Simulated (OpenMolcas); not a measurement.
# A workflow on C

We compute a series of 9 runs (ROHF/def2-TZVP, CASSCF(4,4)/def2-TZVP, CASPT2(4,4)/def2-TZVP, CASPT2[IPEA 0](4,4)/def2-TZVP, SC-NEVPT2(4,4)/def2-TZVP, PC-NEVPT2(4,4)/def2-TZVP, MC-PDFT[tPBE](4,4)/def2-TZVP, MC-PDFT[ftPBE](4,4)/def2-TZVP, and more) of C. 

The calculation is run with OpenMolcas 26.06.

### Step 1. The energy at ROHF/def2-TZVP (run 1)

The input, struct.xyz:

```xyz
1

C      0.000000     0.000000     0.000000
```

The input, step1.input:

```
* C Hartree-Fock
>>> EXPORT MOLCAS_PRINT=2

&GATEWAY
 BasLib=$CurrDir
 Coord=struct.xyz
 Basis=def2-TZVP
 Group=NoSym

&SEWARD

&SCF
 UHF
 Spin=3
 PrOrbitals=1 2

&RASSCF
 FileOrb=$Project.UnaOrb
 Spin=3
 Nactel=2 0 0
 Inactive=2
 Ras2=2
 OutOrbitals=Canonical
 OrbListing=NoCore
```

The basis set def2-TZVP is read from a file made from the Basis Set Exchange's data (not shown).

Started as:

```
$ export MOLCAS_MEM=1860
$ pymolcas step1.input > step1.log
```

Standard output:

```text
--- Start Module: gateway ---

                                              &GATEWAY

                       available to each process: 1.9 GB of memory, 1 thread

 Basis Set     1 Label: C.DEF2-TZVP
 Basis set is read from library:.
 basistype.tbl is not found

++    Symmetry information:
      ---------------------

                    Character Table for C1

                             E
                    a        1  x, y, xy, Rz, z, xz, Ry, yz, Rx, I
--

++    Basis set information:
      ----------------------

      Basis set label: C.DEF2-TZVP.........

      Electronic valence basis set:
      ------------------
      Associated Effective Charge   6.000000 au
      Associated Actual Charge      6.000000 au
      Nuclear Model: Point charge

      Shell  nPrim  nBasis  Cartesian Spherical Contaminant
         s      11       5        X
         p       6       3        X
         d       2       2                 X
         f       1       1                 X
--

++    Molecular structure info:
      -------------------------

                    ************************************************
                    **** Cartesian Coordinates / bohr, angstrom ****
                    ************************************************

     Center  Label                x              y              z                     x              y              z
        1      C1               0.000000       0.000000       0.000000              0.000000       0.000000       0.000000
--

            Nuclear Potential Energy              0.00000000 au

--- Stop Module: gateway /rc=_RC_ALL_IS_WELL_ ---

--- Start Module: seward ---

                                              &SEWARD

                       available to each process: 1.9 GB of memory, 1 thread

               SEWARD will generate:
                  Multipole Moment integrals up to order  2
                  Kinetic Energy integrals
                  Nuclear Attraction integrals (point charge)
                  One-Electron Hamiltonian integrals
                  Velocity integrals
                  Orbital angular momentum around (  0.0000   0.0000   0.0000 )
                  Velocity quadrupole around (  0.0000   0.0000   0.0000 )
                  Two-Electron Repulsion integrals

                   Integrals are discarded if absolute value <: 1.00E-14
                   Integral cutoff threshold is set to       <: 1.00E-16

            Nuclear Potential Energy              0.00000000 au

      Basis set specifications :
      Symmetry species         a
      Basis functions           31

--- Stop Module: seward /rc=_RC_ALL_IS_WELL_ ---
--- Module seward spent 1 second ---

--- Start Module: scf ---

                                                &SCF

                       available to each process: 1.9 GB of memory, 1 thread

++    Input section:
      --------------

      Header of the integral files:

      Cartesian coordinates in angstrom:
      -----------------------------------------------------
      No.  Label        X            Y            Z
      -----------------------------------------------------
       1   C1         0.00000000   0.00000000   0.00000000
      -----------------------------------------------------
      Nuclear repulsion energy =    0.00000000
--

++    Orbital specifications:
      -----------------------

      Symmetry species               1
                                     a
      Frozen orbitals                0
      Start temperature = 0.500
      End temperature   = 0.010
      Temperature Factor= 0.460
      Deleted orbitals               0
      Total number of orbitals      31
      Number of basis functions     31
--

      Molecular charge                           0.000

++    Optimization specifications:
      ----------------------------

      SCF Algorithm: Conventional USCF
      D(i)-D(i-1) density differences are used
      Number of density matrices in core                 5
      Maximum number of NDDO SCF iterations            400
      Maximum number of HF SCF iterations              400
      Threshold for SCF energy change             1.00E-09
      Threshold for density matrix                1.00E-04
      Threshold for Fock matrix                   1.50E-04
      Threshold for linear dependence             1.00E-09
      Threshold at which DIIS is turned on        1.50E-01
      Maximum depth in the DIIS procedure                5
      Maximum depth in the BFGS Hessian update          30
      Threshold at which QNR/C2DIIS is turned on  7.50E-02
      Threshold for Norm(delta) (QNR/C2DIIS)      1.00E-03
      All orbitals punched on: UHFORB
--

      Input vectors read from INPORB
      Orbital file label: *Guess orbitals

++ Convergence information
                               UHF SCF        iterations: Energy and convergence statistics

Iter     Tot. SCF        One-elec.       Two-elec.     Energy      Max Dij or  Max Fij      DNorm      TNorm      AccCon     Time
         Energy          Energy          Energy        Change      Delta Norm                                                in Sec.
   1   -37.027395214   -50.451549878    13.424154664   0.00E+00    1.38E-01*   2.50E+00*    2.15E+00   2.33E+01   None         0.
   2   -36.788568280   -48.579592399    11.791024119   2.39E-01*   1.38E-01*   8.88E-15     2.10E+00   2.19E+01   EDIIS        0.
   3   -37.309493549   -49.641269156    12.331775607  -5.21E-01*   9.19E-02*   5.22E-02*    6.15E-01   2.25E+01   EDIIS        0.
[... 9 lines of this table left out ...]
  13   -37.691318734   -50.426995181    12.735676446  -7.53E-03*   2.50E-02*   1.51E-02*    1.57E-01   2.30E+01   EDIIS        0.

[... 11 lines left out ...]
       Convergence after  19 Iterations
[... 3 lines left out ...]
 *                                             SCF/KS-DFT Program, Final results                                             *
 *                                                       Final Results                                                       *
[... 96 lines left out ...]
      Title: Natural orbitals
[... 28 lines left out ...]
      Dipole Moment (debye):
[... 31 lines left out ...]
      Nuclear repulsion energy =    0.00000000
[... 47 lines left out ...]
      RASSCF algorithm: Conventional
      Maximum number of macro iterations       200
      Maximum number of SX iterations          100
      Threshold for RASSCF energy            1.000E-08
      Threshold for max MO rotation          1.000E-01
      Threshold for max BLB element          1.000E-04
      Level shift parameter                  5.000E-01
      Make Quasi-Newton update
--

      The MO-coefficients are taken from the file:
      step1.UnaOrb
      Title:UHF natural orbitals

      Total molecular charge    0.00

      ************************************************************************************************************************
      *                                            Wave function control section                                             *
      ************************************************************************************************************************

                                         RASSCF iterations: Energy and convergence statistics
                                         ----------------------------------------------------

          iter iter root      energy       change     param      element    value   shift minimum  type update hh:mm:ss
 Nr of preliminary CI iterations:   1
        1   1    9    1   -37.68742662    0.00E+00   3.76E-03    2   5 1 -7.86E-03*  0.33   0.00    SX    NO    0:00:00
        2   1    9    1   -37.68750310   -7.65E-05* -1.43E-03    2   5 1 -3.81E-03*  0.32   0.00    SX    NO    0:00:00
        3   1    9    1   -37.68751657   -1.35E-05*  6.33E-04    2   5 1 -1.73E-03*  0.32   0.00    SX    NO    0:00:00
        4   1    8    1   -37.68751957   -3.00E-06* -2.98E-04    2   5 1 -7.90E-04*  0.32   0.00    SX    NO    0:00:00
        5   1    8    1   -37.68752028   -7.09E-07* -2.86E-04    2   5 1 -3.66E-04*  0.32   1.96    LS   YES    0:00:00
        6   1    6    1   -37.68752050   -2.24E-07*  1.92E-05    2   8 1 -6.20E-05   0.32   1.00    QN   YES    0:00:00
        7   1    5    1   -37.68752051   -2.56E-09  -1.07E-05    2   8 1 -2.23E-05   0.32   1.53    QN   YES    0:00:00
      Convergence after  7 iterations
        8   1    5    1   -37.68752051   -3.62E-10  -1.07E-05    2  17 1 -5.57E-07   0.32   1.53    QN   YES    0:00:00

      ************************************************************************************************************************
                                                      Wave function printout:
                       occupation of active orbitals, and spin coupling of open shells (u,d: Spin up or down)
      ************************************************************************************************************************

      Note: transformation to natural orbitals
      has been made, which may change the order of the CSFs.

      printout of CI-coefficients larger than  0.05 for root  1
      energy=     -37.687521
      conf/sym  11     Coeff  Weight
             1  uu   1.00000 1.00000

      Natural orbitals and occupation numbers for root  1
      sym 1:   1.000000   1.000000

      ************************************************************************************************************************
      *                                                    Final results                                                     *
      ************************************************************************************************************************

++    Final optimization conditions:
      ------------------------------

      Average CI energy                             -37.68752051
      RASSCF energy for state  1                    -37.68752051
      Super-CI energy                                -0.00000000
      RASSCF energy change                           -0.00000000
      Max change in MO coefficients              -1.096E-05
      Max non-diagonal density matrix element    -1.065E-05
      Maximum BLB matrix element                 -5.570E-07
      (orbital pair   2,  17 in symmetry   1)
      Norm of electronic gradient            1.138E-06
--

      Final state energy(ies):
      ------------------------

::    RASSCF root number  1 Total energy:    -37.68752051

++    Molecular orbitals:
      -------------------

      All orbitals are eigenfunctions of the PT2 Fock matrix

      Molecular orbitals for symmetry species 1: a

      Orbital                 1         2         3         4         5
      Energy           -11.3253   -0.7053   -0.1298   -0.1298    0.0456

     1 C1     1s         0.4679   -0.1079    0.0000    0.0000    0.0000
[... 29 lines of this table left out ...]
    31 C1     4f3+       0.0000    0.0000    0.0000   -0.0000    0.0041
--

      Von Neumann Entropy (Root   1) =  1.00000

      Mulliken population analysis for root number:  1
      -----------------------------------------------

++    Molecular charges:
      ------------------

      Mulliken charges per centre and basis function type
      ---------------------------------------------------

                C1
      1s       4.0000
      2px      0.0000
      2pz      1.0000
      2py      1.0000
      3d2+     0.0000
      3d1+     0.0000
      3d0      0.0000
      3d1-     0.0000
      3d2-     0.0000
      4f3+     0.0000
      4f2+     0.0000
      4f1+     0.0000
      4f0      0.0000
      4f1-     0.0000
      4f2-     0.0000
      4f3-     0.0000
      Total    6.0000

      N-E     -0.0000

      Total electronic charge=    6.000000

      Total            charge=   -0.000000
--

      Expectation values of various properties for root number:  1
      -----------------------------------------------------------

++    Molecular properties:
      ---------------------

      Charge (e):
                      =   -0.0000
      Dipole Moment (debye):
      Origin of the operator (angstrom)=    0.0000    0.0000    0.0000
                   X=  1.0889E-13               Y= -3.8495E-12               Z= -5.0587E-11           Total=  5.0734E-11
      Quadrupole Moment (debye*angstrom):
      Origin of the operator (angstrom)=    0.0000    0.0000    0.0000
                  XX= -4.8113E+00              XY= -1.6283E-03              XZ=  2.8157E-04              YY= -6.8571E+00
                  YZ= -2.2695E-07              ZZ= -6.8571E+00
      In traceless form (debye*angstrom)
                  XX=  2.0458E+00              XY= -2.4425E-03              XZ=  4.2236E-04              YY= -1.0229E+00
                  YZ= -3.4043E-07              ZZ= -1.0229E+00
--

      Mulliken spin population analysis for root number:  1
      ---------------------------------------------------

++    Molecular charges:
      ------------------

      Mulliken spin population per centre and basis function type
      ---------------------------------------------------

                C1
      1s       0.0000
      2px      0.0000
      2pz      1.0000
      2py      1.0000
      3d2+     0.0000
      3d1+     0.0000
      3d0      0.0000
      3d1-     0.0000
      3d2-     0.0000
      4f3+     0.0000
      4f2+     0.0000
      4f1+     0.0000
      4f0      0.0000
      4f1-     0.0000
      4f2-     0.0000
      4f3-     0.0000
      Total    2.0000

      Total electronic spin=    2.000000
--

      Canonical orbitals are written to the RASORB file
      Natural orbitals for root   1 are written to the RASORB.1 file
      Spin density orbitals for root   1 are written to the SPDORB.1 file

--- Stop Module: rasscf /rc=_RC_ALL_IS_WELL_ ---

.##################.
.# Happy landing! #.
.##################.

    Timing: Wall=3.81 User=2.85 System=0.64
```

It took 4.5 s on 1 thread of Intel Xeon Platinum 8259CL at 2.50GHz (Skylake/Cascade Lake), shared host; peak memory 0.37 GiB.

### Step 2. The C atom: a single-point energy at CASSCF(4,4)/def2-TZVP (run 2)

struct.xyz is that of step 1.

The input, step2.input:

```
* C CASSCF

&GATEWAY
  BasLib=$CurrDir
  Coord=struct.xyz
  Basis=def2-TZVP
  Group=NoSym

&SEWARD

&RASSCF
  FileOrb=$CurrDir/step1.RasOrb
  Spin=3
  Nactel=4 0 0
  Inactive=1
  Ras2=4
  OrbListing=NoCore
```

The basis set def2-TZVP is read from a file made from the Basis Set Exchange's data (not shown).

Run the same way, it converges to -37.70653 Eh (log not shown).

Runs 3 to 4 aren't shown in full; the table further down has their settings and results.

### Step 3. The C atom: a single-point energy at SC-NEVPT2(4,4)/def2-TZVP (run 5)

struct.xyz is that of step 2.

The input, step5.inp:

```
&GATEWAY
  BasLib=$CurrDir
  Coord=struct.xyz
  Basis=def2-TZVP
  Group=NoSym

&SEWARD

&RASSCF
  FileOrb=$CurrDir/step2.RasOrb
  Spin=3
  Nactel=4 0 0
  Inactive=1
  Ras2=4
  OrbListing=NoCore

&CASPT2
  SC-NEVPT2
  Frozen=1
```

The basis set def2-TZVP is read from a file made from the Basis Set Exchange's data (not shown).

Run the same way, it converges to -37.76588 Eh (log not shown).

Runs 6 to 8 aren't shown in full; the table further down has their settings and results.

### Step 4. The C atom: the energy at MRCI(4,4)/def2-TZVP (run 9)

struct.xyz is that of step 3.

The input, step9.inp:

```
>>> EXPORT MOLCAS_PRINT=2

&gateway
 baslib
 $CurrDir
 coord
 struct.xyz
 basis
 def2-TZVP
 group
 NoSym

&seward

&rasscf
 fileorb
 $CurrDir/step2.RasOrb
 spin
 3
 nactel
 4 0 0
 inactive
 1
 ras2
 4
 orblisting
 NoCore

&motra
 lumorb
 frozen
 1

&guga
 electrons
 4
 spin
 3
 inactive
 0
 active
 4
 ciall
 1

&mrci
 sdci
```

The basis set def2-TZVP is read from a file made from the Basis Set Exchange's data (not shown).

Run the same way, it converges to -37.78054 Eh (log not shown).

### Step 5. Overview of the runs

| run | level | active rule | inactive | energy (Eh) | dipole moment (D) of the reference | wall time |
| --- | --- | --- | --- | --- | --- | --- |
| 1 | ROHF/def2-TZVP | – | – | -37.687521 | 0.00 | 4.5 s |
| 2 | CASSCF(4,4)/def2-TZVP | full valence | 1 | -37.706533 | 0.00 | 2.9 s |
| 3 | CASPT2(4,4)/def2-TZVP | full valence | 1 | -37.767548 | 0.00 | 2.5 s |
| 4 | CASPT2[IPEA 0](4,4)/def2-TZVP | full valence | 1 | -37.774119 | 0.00 | 3.3 s |
| 5 | SC-NEVPT2(4,4)/def2-TZVP | full valence | 1 | -37.765885 | 0.00 | 2.8 s |
| 6 | PC-NEVPT2(4,4)/def2-TZVP | full valence | 1 | -37.766033 | 0.00 | 2.8 s |
| 7 | MC-PDFT[tPBE](4,4)/def2-TZVP | full valence | 1 | -37.793910 | 0.00 | 3.6 s |
| 8 | MC-PDFT[ftPBE](4,4)/def2-TZVP | full valence | 1 | -37.805307 | 0.00 | 3.3 s |
| 9 | MRCI(4,4)/def2-TZVP | full valence | 1 | -37.780542 | 0.00 | 2.9 s |

### Step 6. Outcome

```
                                     quantity         value
                  C atom, run 9: total energy  -37.78054 Eh
C atom, run 9: dipole moment (CASSCF density)        0.00 D
```

**Reading.** Below the ROHF energy at the same shape and in the same basis (def2-TZVP): CASSCF(4,4) -19.0 mEh; CASPT2(4,4) -80.0 mEh; CASPT2[IPEA 0](4,4) -86.6 mEh; SC-NEVPT2(4,4) -78.4 mEh; PC-NEVPT2(4,4) -78.5 mEh; MRCI(4,4) -93.0 mEh. Active-space methods hold only the correlation inside their space unless a perturbation or CI step follows. All runs together took 29 s, the longest 4.5 s.
